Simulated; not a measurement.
# AgB2: a trial structure relaxed, part 2 of 4

Aim: relax a trial structure of AgB2 and see where it ends.

DFT PBE, scalar-relativistic, plane waves, PAW.

**3. A loose first relaxation**

File input.yaml:

```yaml
crystal:
  lattice:
    - [3.28365964, 0.0, 0.0]
    - [-1.64182982, 2.84373266, 0.0]
    - [0.0, 0.0, 15.0]
  atoms:
    - { symbol: Ag, position: [0.0, 0.0, 0.5207171] }
    - { symbol: B, position: [0.33333333, 0.66666667, 0.4792829] }
    - { symbol: B, position: [0.66666667, 0.33333333, 0.4792829] }
  periodic: [true, true, false]
basis:
  ecutwfc: 420
kpoints:
  mp_grid: { grid: [6, 6, 1] }
hamiltonian:
  xc: pbe
scf:
  occupations: { method: gaussian, width: 0.1 }
  lower_state_search: "off"
output:
  forces: true
  stress: true
  eigenvalues: true
relax:
  adjacent_minimum: "off"
  f_tol: 0.04
  max_steps: 70
  cell: { stress_2d_tol: 0.16 }
```

Started as:

```
$ dft run input.yaml --threads 1 --pin off --max-ram 2048MiB --backend cpu --events-out ev --progress --plain --runs-dir out
```

The log of the run:

```text
Warning: crystal.periodic: the lattice vector that does not repeat stood 0.000° off the slab's normal, 15.000 Å along it as the deck builds it. The run solves the slab on a vector along the normal, 25.043 Å long, with every atom where it was (on the deck's vector they left 14.38 Å outside them, and the widest stretch free of ions among them is 0.62 Å). A fractional position that the run reports is one of the run's cell, which starts as this one, and not of the deck's: it goes into a deck with that cell's vectors. The slab on that cell runs as it stands in a deck that lists each atom with its symbol and moment, types crystal.periodic and leaves out crystal.checkpoint, crystal.saddle_side, crystal.structure_sha256, crystal.space_group, crystal.setting, crystal.reduce_to_primitive, crystal.supercell, crystal.defects and each atom's wyckoff. Where those keys changed the vectors of the plane, lay the indices of each lattice_plane and lattice_line anew on these rows. Along the normal they count this vector already. An outside_sphere can name other atoms there (type this run's as sites). In the order of the run's atom list the slab is: crystal.lattice: [[3.28365964, 0.0, 0.0], [-1.64182982, 2.84373266, 0.0], [0.0, -0.0, 25.043026]]; position: [0.0, 0.0, 0.3118934788471649]; position: [0.33333333, 0.66666667, 0.2870756712866887]; position: [0.6666666700000001, 0.33333333, 0.2870756712866887];
Warning: RAYON_NUM_THREADS=1 ignored (pool sized by the plan → 1); use --threads N
crystal.periodic: the lattice vector that does not repeat stood 0.000° off the slab's normal, 15.000 Å along it as the deck builds it. The run solves the slab on a vector along the normal, 25.043 Å long, with every atom where it was (on the deck's vector they left 14.38 Å outside them, and the widest stretch free of ions among them is 0.62 Å). A fractional position that the run reports is one of the run's cell, which starts as this one, and not of the deck's: it goes into a deck with that cell's vectors. The slab on that cell runs as it stands in a deck that lists each atom with its symbol and moment, types crystal.periodic and leaves out crystal.checkpoint, crystal.saddle_side, crystal.structure_sha256, crystal.space_group, crystal.setting, crystal.reduce_to_primitive, crystal.supercell, crystal.defects and each atom's wyckoff. Where those keys changed the vectors of the plane, lay the indices of each lattice_plane and lattice_line anew on these rows. Along the normal they count this vector already. An outside_sphere can name other atoms there (type this run's as sites). In the order of the run's atom list the slab is: crystal.lattice: [[3.28365964, 0.0, 0.0], [-1.64182982, 2.84373266, 0.0], [0.0, -0.0, 25.043026]]; position: [0.0, 0.0, 0.3118934788471649]; position: [0.33333333, 0.66666667, 0.2870756712866887]; position: [0.6666666700000001, 0.33333333, 0.2870756712866887];
Engine: dft, aarch64-unknown-linux-gnu
Pseudopotentials: kind: paw
Pseudopotential: Ag, paw, valence charge 19, recommended cutoff 420 eV (normal), Ag.paw
Pseudopotential: B, paw, valence charge 3, recommended cutoff 420 eV (normal), B.paw
Functional definition: PBE
  parameter kappa = 0.804
  parameter beta = 0.06672455060314922
  exchange = pbe_x(kappa = kappa, mu = beta*pi^2/3)
  correlation = pbe_c(beta = beta)
Crystal: 3 atoms, lattice volume = 233.848 Å³
Basis set: ecut = 420 eV, 4643 PW (Γ), exchange–correlation on 48×48×360 points (8 copies of the dense FFT grid, shifted against one another)
Bands: 17, of which v1, the nominal top of the filled ones, is band 13 counted from 1 (12 counted from 0)
Symmetry: 12 space group operations
Space group: P6mm (ITA 183), of the structure as read, at distance tolerance 6.2e-5 Å
k-points: 7 of 36
Non-local potential: Ag, projectors of the file, l = 0: 3, l = 1: 2, l = 2: 2, l = 3: 1
Non-local potential: B, projectors of the file, l = 0: 2, l = 1: 2, l = 2: 1
PAW form: soft (Blöchl's): semilocal exchange-correlation on the pseudo side does not see the compensation charge
PAW one-centre angular grid: Ag, 590 points (default); XC on 64 Gauss nodes
PAW one-centre angular grid: B, 110 points (default); XC on 64 Gauss nodes
Initial density: superposition of atomic densities (neutral atoms: chi_scale 0, normalization atom), corrected by the library's trained network
Initial wavefunctions: pseudopotential atomic-orbital guess
Functional: x = pbe(κ = 0.804, μ = 0.2195149727645171), c = pbe(β = 0.06672455060314922)
SCF iter   1: F=—  HF=-7896.777920 eV  |F-HF|=—  |Δ(HF+E_count)|=         —  Δρ=5.27e-3  dr2=2.97e-1  ethr=1.77e-3  ⟨swp⟩=10.6  Hψ=1000  notcnv=0
preconditioner: auto → LDOS  [insulator: Δε(μ)=0.152 eV  Ē_g=11.245 eV  σ=0.100 eV  W_gap=0.55  n_scr=14 (ndim 8)  ℏωp=10.0 eV  f_vac=0.808  D(μ)=1.46/eV (n_scr^D=8)  ε∞_Penn≈1.8  β→1.0]
SCF iter   2: F=—  HF=-7896.771578 eV  |F-HF|=—  |Δ(HF+E_count)|=   6.34e-3  Δρ=7.67e-3  dr2=2.23e-1  ethr=1.19e-3  ⟨swp⟩=3.9  Hψ=354  notcnv=0  defer=3
SCF iter   3: F=—  HF=-7896.724305 eV  |F-HF|=—  |Δ(HF+E_count)|=   4.73e-2  Δρ=9.47e-4  dr2=3.93e-3  ethr=8.94e-4  ⟨swp⟩=3.0  Hψ=222  notcnv=0  defer=3
SCF iter   4: F=—  HF=-7896.724568 eV  |F-HF|=—  |Δ(HF+E_count)|=   2.63e-4  Δρ=3.44e-4  dr2=5.22e-4  ethr=1.57e-5  ⟨swp⟩=3.7  Hψ=361  notcnv=0  defer=3
SCF iter   5: F=—  HF=-7896.724527 eV  |F-HF|=—  |Δ(HF+E_count)|=   4.15e-5  Δρ=1.01e-4  dr2=8.32e-5  ethr=2.09e-6  ⟨swp⟩=3.1  Hψ=224  notcnv=0  defer=3
SCF iter   6: F=—  HF=-7896.724511 eV  |F-HF|=—  |Δ(HF+E_count)|=   1.53e-5  Δρ=4.59e-5  dr2=7.18e-6  ethr=3.33e-7  ⟨swp⟩=3.1  Hψ=246  notcnv=0  defer=3
SCF iter   7: F=—  HF=-7896.724512 eV  |F-HF|=—  |Δ(HF+E_count)|=   4.88e-7  Δρ=1.19e-5  dr2=3.83e-7  ethr=2.87e-8  ⟨swp⟩=3.9  Hψ=252  notcnv=0  defer=3
iter 8 did not close the SCF: its close was put off until two iterations running show no level that it waits for move by more than its bar (scf_convergence_deferred on its scf_iter line)
SCF iter   8: F=-7896.724512 eV  HF=-7896.724512 eV  |F-HF|=7.27e-8  |Δ(HF+E_count)|=   5.77e-7  Δρ=5.55e-6  dr2=6.96e-8  ethr=4.00e-10  ⟨swp⟩=17.6  Hψ=875  notcnv=0
iter 9 did not close the SCF: its close was put off until two iterations running show no level that it waits for move by more than its bar (scf_convergence_deferred on its scf_iter line)
SCF iter   9: F=-7896.724512 eV  HF=-7896.724512 eV  |F-HF|=2.10e-8  |Δ(HF+E_count)|=   8.74e-8  Δρ=8.94e-7  dr2=2.16e-9  ethr=2.78e-10  ⟨swp⟩=6.6  Hψ=664  notcnv=0
SCF iter  10: F=-7896.724512 eV  HF=-7896.724512 eV  |F-HF|=2.38e-9  |Δ(HF+E_count)|=   1.96e-8  Δρ=1.82e-7  dr2=1.32e-10  ethr=8.64e-12  ⟨swp⟩=5.1  Hψ=543  notcnv=0
SCF 1 converged in 10 iterations: F = -7896.724512 eV  dr2 = 1.32e-10
relax step   1: F+E_penalty+E_count = -7896.72451249 eV  Δ(F+E_penalty+E_count) = +0.000e0 eV  max|allowed force component| = 4.381e0 eV/Å  Δτ_max = 0.0000 Å  P = +23.967 N/m  Ω = 233.848 Å³  fix = [c, alpha, beta]  reactions: c +0.000 N/m  (10 SCF iters, dr2 threshold 1.00e-7 eV, accepted)
Crystal: 3 atoms, lattice volume = 251.293 Å³
Basis set: ecut = 420 eV, 4931 PW (Γ), exchange–correlation on 48×48×360 points (8 copies of the dense FFT grid, shifted against one another)
Initial density: handed on by an earlier stage of this run
Initial wavefunctions: those handed on with the density
iter 1 solved again at ethr=1.21e-3 eV; its pass at ethr=3.10e-3 eV (dr2=3.03e-1 eV) is discarded
SCF iter   1: F=—  HF=-7897.786020 eV  |F-HF|=—  |Δ(HF+E_count)|=         —  Δρ=9.34e-3  dr2=3.05e-1  ethr=1.21e-3  ⟨swp⟩=1.1  Hψ=905  notcnv=0
preconditioner: auto → LDOS  [insulator: Δε(μ)=0.177 eV  Ē_g=10.468 eV  σ=0.100 eV  W_gap=0.66  n_scr=14 (ndim 8)  ℏωp=9.7 eV  f_vac=0.806  D(μ)=1.79/eV (n_scr^D=8)  ε∞_Penn≈1.9  β→1.0]
SCF iter   2: F=—  HF=-7897.699428 eV  |F-HF|=—  |Δ(HF+E_count)|=   8.66e-2  Δρ=4.46e-3  dr2=7.41e-2  ethr=1.21e-3  ⟨swp⟩=3.3  Hψ=273  notcnv=0
SCF iter   3: F=—  HF=-7897.694663 eV  |F-HF|=—  |Δ(HF+E_count)|=   4.77e-3  Δρ=2.37e-3  dr2=1.60e-2  ethr=2.96e-4  ⟨swp⟩=2.9  Hψ=296  notcnv=0  defer=4
SCF iter   4: F=—  HF=-7897.692278 eV  |F-HF|=—  |Δ(HF+E_count)|=   2.39e-3  Δρ=8.92e-4  dr2=4.02e-3  ethr=6.39e-5  ⟨swp⟩=2.9  Hψ=244  notcnv=0  defer=4
SCF iter   5: F=—  HF=-7897.691653 eV  |F-HF|=—  |Δ(HF+E_count)|=   6.25e-4  Δρ=2.17e-4  dr2=1.67e-4  ethr=1.61e-5  ⟨swp⟩=3.0  Hψ=214  notcnv=0  defer=4
SCF iter   6: F=—  HF=-7897.691582 eV  |F-HF|=—  |Δ(HF+E_count)|=   7.07e-5  Δρ=7.02e-5  dr2=1.43e-5  ethr=6.70e-7  ⟨swp⟩=3.3  Hψ=240  notcnv=0  defer=4
iter 7 did not close the SCF: its close was put off until two iterations running show no level that it waits for move by more than its bar (scf_convergence_deferred on its scf_iter line)
SCF iter   7: F=-7897.691593 eV  HF=-7897.691591 eV  |F-HF|=2.22e-6  |Δ(HF+E_count)|=   9.27e-6  Δρ=1.28e-5  dr2=1.84e-7  ethr=1.20e-9  ⟨swp⟩=13.9  Hψ=1019  notcnv=0
iter 8 did not close the SCF: its close was put off until two iterations running show no level that it waits for move by more than its bar (scf_convergence_deferred on its scf_iter line)
SCF iter   8: F=-7897.691593 eV  HF=-7897.691593 eV  |F-HF|=2.87e-7  |Δ(HF+E_count)|=   1.97e-6  Δρ=3.62e-6  dr2=2.46e-8  ethr=7.35e-10  ⟨swp⟩=7.4  Hψ=599  notcnv=0
SCF iter   9: F=-7897.691593 eV  HF=-7897.691593 eV  |F-HF|=1.91e-8  |Δ(HF+E_count)|=   2.76e-7  Δρ=7.82e-7  dr2=2.47e-9  ethr=9.83e-11  ⟨swp⟩=6.4  Hψ=549  notcnv=0
the search or the solves at the SCF's close seem to have found levels that the self-consistency loop had missed (the run counts 1). By its estimate they hold under 1e-12 electrons; where the run keeps them, the occupations were computed again with them
SCF 2 converged in 9 iterations: F = -7897.691593 eV  dr2 = 2.47e-9
relax step   2: F+E_penalty+E_count = -7897.69159344 eV  Δ(F+E_penalty+E_count) = -9.671e-1 eV  max|allowed force component| = 2.537e0 eV/Å  Δτ_max = 0.0571 Å  P = +8.417 N/m  Ω = 251.293 Å³  energy of the carried Pulay correction = -3.166e-3 eV  fix = [c, alpha, beta]  reactions: c +0.000 N/m  (9 SCF iters, dr2 threshold 3.00e-7 eV, accepted)
Crystal: 3 atoms, lattice volume = 257.678 Å³
Basis set: ecut = 420 eV, 5003 PW (Γ), exchange–correlation on 48×48×360 points (8 copies of the dense FFT grid, shifted against one another)
iter 1 solved again at ethr=8.75e-4 eV; its pass at ethr=3.10e-3 eV (dr2=2.19e-1 eV) is discarded
SCF iter   1: F=—  HF=-7898.224904 eV  |F-HF|=—  |Δ(HF+E_count)|=         —  Δρ=9.04e-3  dr2=2.19e-1  ethr=8.75e-4  ⟨swp⟩=1.7  Hψ=921  notcnv=0
preconditioner: auto → LDOS  [insulator: Δε(μ)=0.125 eV  Ē_g=9.822 eV  σ=0.100 eV  W_gap=0.60  n_scr=14 (ndim 8)  ℏωp=9.5 eV  f_vac=0.798  D(μ)=3.96/eV (n_scr^D=12)  ε∞_Penn≈1.9  β→1.0]
SCF iter   2: F=—  HF=-7898.199837 eV  |F-HF|=—  |Δ(HF+E_count)|=   2.51e-2  Δρ=8.03e-3  dr2=1.86e-1  ethr=8.75e-4  ⟨swp⟩=3.7  Hψ=277  notcnv=0
SCF iter   3: F=—  HF=-7898.157193 eV  |F-HF|=—  |Δ(HF+E_count)|=   4.26e-2  Δρ=9.74e-4  dr2=1.79e-3  ethr=7.43e-4  ⟨swp⟩=2.9  Hψ=306  notcnv=0  defer=4
SCF iter   4: F=—  HF=-7898.159460 eV  |F-HF|=—  |Δ(HF+E_count)|=   2.27e-3  Δρ=5.29e-4  dr2=6.95e-4  ethr=7.18e-6  ⟨swp⟩=3.3  Hψ=245  notcnv=0  defer=4
SCF iter   5: F=—  HF=-7898.159591 eV  |F-HF|=—  |Δ(HF+E_count)|=   1.32e-4  Δρ=2.00e-4  dr2=1.25e-4  ethr=2.78e-6  ⟨swp⟩=3.1  Hψ=243  notcnv=0  defer=4
SCF iter   6: F=—  HF=-7898.159579 eV  |F-HF|=—  |Δ(HF+E_count)|=   1.27e-5  Δρ=9.82e-5  dr2=4.17e-5  ethr=4.99e-7  ⟨swp⟩=3.6  Hψ=269  notcnv=0  defer=4
SCF iter   7: F=—  HF=-7898.159574 eV  |F-HF|=—  |Δ(HF+E_count)|=   4.81e-6  Δρ=2.80e-5  dr2=5.01e-6  ethr=1.67e-7  ⟨swp⟩=3.0  Hψ=208  notcnv=0  defer=4
SCF iter   8: F=—  HF=-7898.159576 eV  |F-HF|=—  |Δ(HF+E_count)|=   2.16e-6  Δρ=1.24e-5  dr2=7.95e-7  ethr=2.00e-8  ⟨swp⟩=2.1  Hψ=176  notcnv=0  defer=4
SCF iter   9: F=-7898.159577 eV  HF=-7898.159577 eV  |F-HF|=5.32e-8  |Δ(HF+E_count)|=   1.02e-6  Δρ=3.14e-6  dr2=4.44e-8  ethr=1.20e-9  ⟨swp⟩=14.0  Hψ=728  notcnv=0
SCF 3 converged in 9 iterations: F = -7898.159577 eV  dr2 = 4.44e-8
relax step   3: F+E_penalty+E_count = -7898.15957717 eV  Δ(F+E_penalty+E_count) = -4.680e-1 eV  max|allowed force component| = 1.638e0 eV/Å  Δτ_max = 0.1292 Å  P = -0.386 N/m  Ω = 257.678 Å³  energy of the carried Pulay correction = -4.268e-3 eV  fix = [c, alpha, beta]  reactions: c -0.000 N/m  (9 SCF iters, dr2 threshold 3.00e-7 eV, accepted)
[... 14 lines left out ...]
relax step   4: F+E_penalty+E_count = -7898.56488863 eV  Δ(F+E_penalty+E_count) = -4.053e-1 eV  max|allowed force component| = 8.891e-1 eV/Å  Δτ_max = 0.1970 Å  P = -6.331 N/m  Ω = 254.280 Å³  energy of the carried Pulay correction = -3.685e-3 eV  fix = [c, alpha, beta]  reactions: c -0.000 N/m  (10 SCF iters, dr2 threshold 3.00e-7 eV, accepted)
[... 20 lines left out ...]
relax step   5: F+E_penalty+E_count = -7898.95862241 eV  Δ(F+E_penalty+E_count) = -3.937e-1 eV  max|allowed force component| = 3.385e-1 eV/Å  Δτ_max = 0.1958 Å  P = -9.012 N/m  Ω = 243.882 Å³  energy of the carried Pulay correction = -1.849e-3 eV  fix = [c, alpha, beta]  reactions: c -0.000 N/m  (13 SCF iters, dr2 threshold 3.00e-7 eV, accepted)
[... 20 lines left out ...]
relax step   6: F+E_penalty+E_count = -7899.48022462 eV  Δ(F+E_penalty+E_count) = -5.216e-1 eV  max|allowed force component| = 9.165e-2 eV/Å  Δτ_max = 0.2000 Å  P = -8.588 N/m  Ω = 222.029 Å³  energy of the carried Pulay correction = +2.282e-3 eV  fix = [c, alpha, beta]  reactions: c -0.000 N/m  (13 SCF iters, dr2 threshold 3.00e-7 eV, accepted)
[... 19 lines left out ...]
relax step   7: F+E_penalty+E_count = -7899.81820792 eV  Δ(F+E_penalty+E_count) = -3.380e-1 eV  max|allowed force component| = 2.563e-1 eV/Å  Δτ_max = 0.0307 Å  P = -2.669 N/m  Ω = 199.828 Å³  energy of the carried Pulay correction = +6.907e-3 eV  fix = [c, alpha, beta]  reactions: c -0.000 N/m  (13 SCF iters, dr2 threshold 3.00e-7 eV, accepted)
[... 21 lines left out ...]
relax step   8: F+E_penalty+E_count = -7899.87196795 eV  Δ(F+E_penalty+E_count) = -5.376e-2 eV  max|allowed force component| = 1.064e-2 eV/Å  Δτ_max = 0.1033 Å  P = +0.090 N/m  Ω = 189.385 Å³  energy of the carried Pulay correction = +9.251e-3 eV  fix = [c, alpha, beta]  reactions: c +0.000 N/m  (14 SCF iters, dr2 threshold 3.00e-7 eV, accepted)
Basis set: ecut = 420 eV, 3611 PW (Γ), exchange–correlation on 40×40×360 points (8 copies of the dense FFT grid, shifted against one another)
Initial wavefunctions: pseudopotential atomic-orbital guess (no wavefunctions were taken with the density)
iter 1 solved again at ethr=5.00e-6 eV; its pass at ethr=3.10e-3 eV (dr2=1.25e-3 eV) is discarded
SCF iter   1: F=—  HF=-7899.867978 eV  |F-HF|=—  |Δ(HF+E_count)|=         —  Δρ=2.02e-4  dr2=1.17e-5  ethr=5.00e-6  ⟨swp⟩=4.6  Hψ=1333  notcnv=0
eigensolver tolerance schedule: the retry pair's looser diagonalisation over-reported the residual by 105.45 of it (diagonalisation noise at 0.21 of the residual, at the tolerance the schedule requests for it); recorded, not acted on — ethr = c·dr2/N_el stays at c = 1.0e-1
preconditioner: auto → LDOS  [metal: Δε(μ)=0.054 eV  Ē_g=9.211 eV  σ=0.100 eV  W_gap=0.28  n_scr=14 (ndim 8)  ℏωp=11.1 eV  f_vac=0.759  D(μ)=5.80/eV (n_scr^D=18)  β→1.0]
SCF iter   2: F=—  HF=-7899.868009 eV  |F-HF|=—  |Δ(HF+E_count)|=   3.13e-5  Δρ=8.42e-5  dr2=1.03e-5  ethr=4.70e-8  ⟨swp⟩=3.1  Hψ=273  notcnv=0
SCF iter   3: F=—  HF=-7899.867999 eV  |F-HF|=—  |Δ(HF+E_count)|=   1.02e-5  Δρ=3.41e-5  dr2=2.78e-6  ethr=4.10e-8  ⟨swp⟩=2.3  Hψ=206  notcnv=0
SCF iter   4: F=—  HF=-7899.867998 eV  |F-HF|=—  |Δ(HF+E_count)|=   1.31e-6  Δρ=6.03e-6  dr2=1.91e-7  ethr=1.11e-8  ⟨swp⟩=3.6  Hψ=256  notcnv=0
SCF iter   5: F=—  HF=-7899.867998 eV  |F-HF|=—  |Δ(HF+E_count)|=   1.30e-7  Δρ=3.64e-6  dr2=2.05e-7  ethr=7.63e-10  ⟨swp⟩=2.6  Hψ=192  notcnv=0
SCF iter   6: F=—  HF=-7899.867998 eV  |F-HF|=—  |Δ(HF+E_count)|=   4.79e-8  Δρ=1.93e-6  dr2=7.32e-8  ethr=7.63e-10  ⟨swp⟩=1.6  Hψ=129  notcnv=0
SCF iter   7: F=—  HF=-7899.867998 eV  |F-HF|=—  |Δ(HF+E_count)|=   1.30e-8  Δρ=9.65e-7  dr2=9.44e-9  ethr=2.93e-10  ⟨swp⟩=1.7  Hψ=157  notcnv=0
SCF iter   8: F=—  HF=-7899.867998 eV  |F-HF|=—  |Δ(HF+E_count)|=   2.53e-8  Δρ=4.00e-7  dr2=6.56e-10  ethr=3.78e-11  ⟨swp⟩=2.4  Hψ=163  notcnv=0
SCF iter   9: F=-7899.867998 eV  HF=-7899.867998 eV  |F-HF|=1.00e-9  |Δ(HF+E_count)|=   4.56e-9  Δρ=1.35e-7  dr2=1.12e-10  ethr=1.09e-12  ⟨swp⟩=10.0  Hψ=711  notcnv=0
SCF 9 converged in 9 iterations: F = -7899.867998 eV  dr2 = 1.12e-10
relax step   9: F+E_penalty+E_count = -7899.86799775 eV  Δ(F+E_penalty+E_count) = +3.970e-3 eV  max|allowed force component| = 1.044e-2 eV/Å  Δτ_max = 0.0000 Å  P = +0.012 N/m  Ω = 189.385 Å³  fix = [c, alpha, beta]  reactions: c +0.000 N/m  stress off target by 1.23e-2 N/m on what of the cell is left free  SCF on the basis re-selected at this cell (its energy is not comparable with the rows above)  (9 SCF iters)
basis re-selected at this cell: Δ(F+E_penalty+E_count) = +3.970e-3 eV, ΔP = -0.078 N/m vs the last step (what re-selecting the basis moved, of the pressure what is left beyond the Pulay correction that the steps carried, after the strain that the cell walked since its last selection, with what the two solves' SCF thresholds leave and, on support functions, any second-order correction that the steps lacked; it is no measure of the basis error at this ecutwfc). The dense FFT grid was sized anew with the basis: this SCF ran on 20×20×180 points, the steps before it on 24×24×180, so part of this shift can come from that change (see relax.cell in the input reference). This SCF's stress stands 1.23e-2 N/m from its target on what of the cell is left free (relax.cell.stress_2d_tol is 1.60e-1 N/m) and its largest allowed force component is 1.04e-2 eV/Å (relax.f_tol is 4.00e-2 eV/Å): within both
SCF converged after 9 iterations
Free energy (F): -7899.867998 eV
Harris-Foulkes:  -7899.867998 eV  (|F-HF|=1.00e-9)
Internal energy: -7899.839021 eV  (E = F + TS)
E sigma→0 (E₀):  -7899.853509 eV
Entropy (-TS):   -0.028977 eV (-9.659 meV/atom)
Fermi energy:    -5.298234 eV
--- Per-component energies (eV) ---
  E_band       = -717.735899
  E_kinetic    = 617.962954
  E_local      = -41360.892543  (includes V_loc(G=0)·N_el)
  E_nonlocal   = 106.137740
  E_hartree    = 20321.559711
  E_xc         = -246.090614
  E_vxc        = -306.992405  (∫ρ·V_xc dr)
  E_paw        = -4059.413895  (= ΣΔE_a)
  E_vpaw       = -417.072539  (= ΣTr[D̂ρ^β])
  E_aug_tail   = 0.000317  (compensation charges beyond the density's cutoff)
  E_ewald      = 16720.897310
  E_smearing   = -0.028977  (= −TS)
  E_closure    = 0.000000  (closes the sum)
  Σ components = -7899.867998   (vs F -7899.867998, Δ=0.00e0)
--- Forces (eV/Å), atoms counted from 1 ---
  atom   1  Ag     0.00000000    -0.00000000    -0.01044466
  atom   2  B      0.00000000    -0.00000000     0.00521937
  atom   3  B      0.00000000     0.00000000     0.00521937
  max |Σ_I F_I| component: 5.93e-6 eV/Å
--- 2D stress c σ (N/m, compression-positive) ---
        0.012313      -0.000000       0.000000
        0.000000       0.012313       0.000000
        0.000000       0.000000       0.000000
  P = ½ c Tr σ = 0.0123 N/m
--- Band table (eV; the first three rows and the last of 7) ---
  k-point 0: bands = ["-97.0320", "-60.4878", "-60.4878", "-60.4636", "-16.3157", "-11.1485", "-9.7091", "-9.7091", "-9.0985", "-8.7805", "-8.7805", "-6.1310", "-3.5369", "-3.5369", "-0.8844 (-0.8948°)", "-0.0773", "0.6084"]
  k-point 1: bands = ["-97.0299", "-60.5118", "-60.4939", "-60.4607", "-15.8461", "-10.6515", "-9.8971", "-9.3798", "-9.2855", "-8.8862", "-8.7108", "-5.3894", "-5.0171", "-4.3288", "-0.3086 (-0.3166°)", "0.5630", "1.2053"]
  k-point 2: bands = ["-97.0259", "-60.5594", "-60.5061", "-60.4550", "-14.5059", "-10.7990", "-10.2722", "-9.1462", "-9.1348", "-8.5980", "-7.7768", "-7.3155", "-5.4138", "-3.1356", "0.6621 (0.6621°)", "1.3971", "2.4451"]
  k-point 6: bands = ["-97.0228", "-60.5552", "-60.5552", "-60.4508", "-11.8221", "-11.8221", "-10.3635", "-9.5510", "-9.5510", "-8.5778", "-8.5778", "-8.0912", "-2.6762", "-2.6762", "0.0568", "1.9525", "1.9525"]
  ° read free of the cell's end (the report's vacuum.weakly_bound_levels)
--- Relaxed structure (8 steps of the walk, 8 accepted, 1 SCFs on fresh bases) ---
  F+E_penalty+E_count = -7899.86799775 eV   max|allowed force component| = 1.044e-2 eV/Å   (the final SCF, on the basis selected at the relaxed cell)
  cell:  # Å, volume = 189.3849 Å³
    - [2.955044237783781, -6.843256092611768e-35, -1.2015503921830526e-80]
    - [-1.4775221188918906, 2.559143379227578, -5.165455690550736e-81]
    - [-9.163695705530769e-80, -9.839565208724236e-80, 25.043026]
  atoms:
    - { symbol: Ag, position: [1.5436511796703975e-17, -1.6555103137906128e-34, 0.34835546024680664] }
    - { symbol: B, position: [0.33333333333333337, 0.6666666666666666, 0.2688446805868678] }
    - { symbol: B, position: [0.6666666666666667, 0.3333333333333333, 0.2688446805868678] }
```

It took 36 s on 1 thread of Arm Neoverse V2, shared host; peak memory 0.38 GiB.

Relaxation path:

| step | energy from step 1 (eV/cell) | largest force component (eV/Å) | area (Å²) |
| --- | --- | --- | --- |
| 1 | 0.0000 | 4.3812 | 9.338 |
| 2 | -0.9671 | 2.5370 | 10.034 |
| 3 | -1.4351 | 1.6383 | 10.289 |
| 4 | -1.8404 | 0.8891 | 10.154 |
| 5 | -2.2341 | 0.3385 | 9.739 |
| 6 | -2.7557 | 0.0916 | 8.866 |
| 7 | -3.0937 | 0.2563 | 7.979 |
| 8 | -3.1475 | 0.0106 | 7.562 |
| 9 | -3.1435 | 0.0104 | 7.562 |

Step 1 is the start. The plane-wave basis is chosen anew at step 9, where the geometry repeats and the energy can jump. The program itself set the box along c to 25.0 Å, to cut off the images.

|  | before | after |
| --- | --- | --- |
| a (Å) | 3.284 | 2.955 |
| b (Å) | 3.284 | 2.955 |
| γ (°) | 120.0 | 120.0 |
| area (Å²/atom) | 3.11 | 2.52 |
| thickness between outermost nuclei (Å) | 0.62 | 1.99 |
| shortest distance (Å) | 1.896 | 1.706 |
| layer group | p6mm (No. 77) | p6mm (No. 77) |

(Part 2 of 4 ends here.)
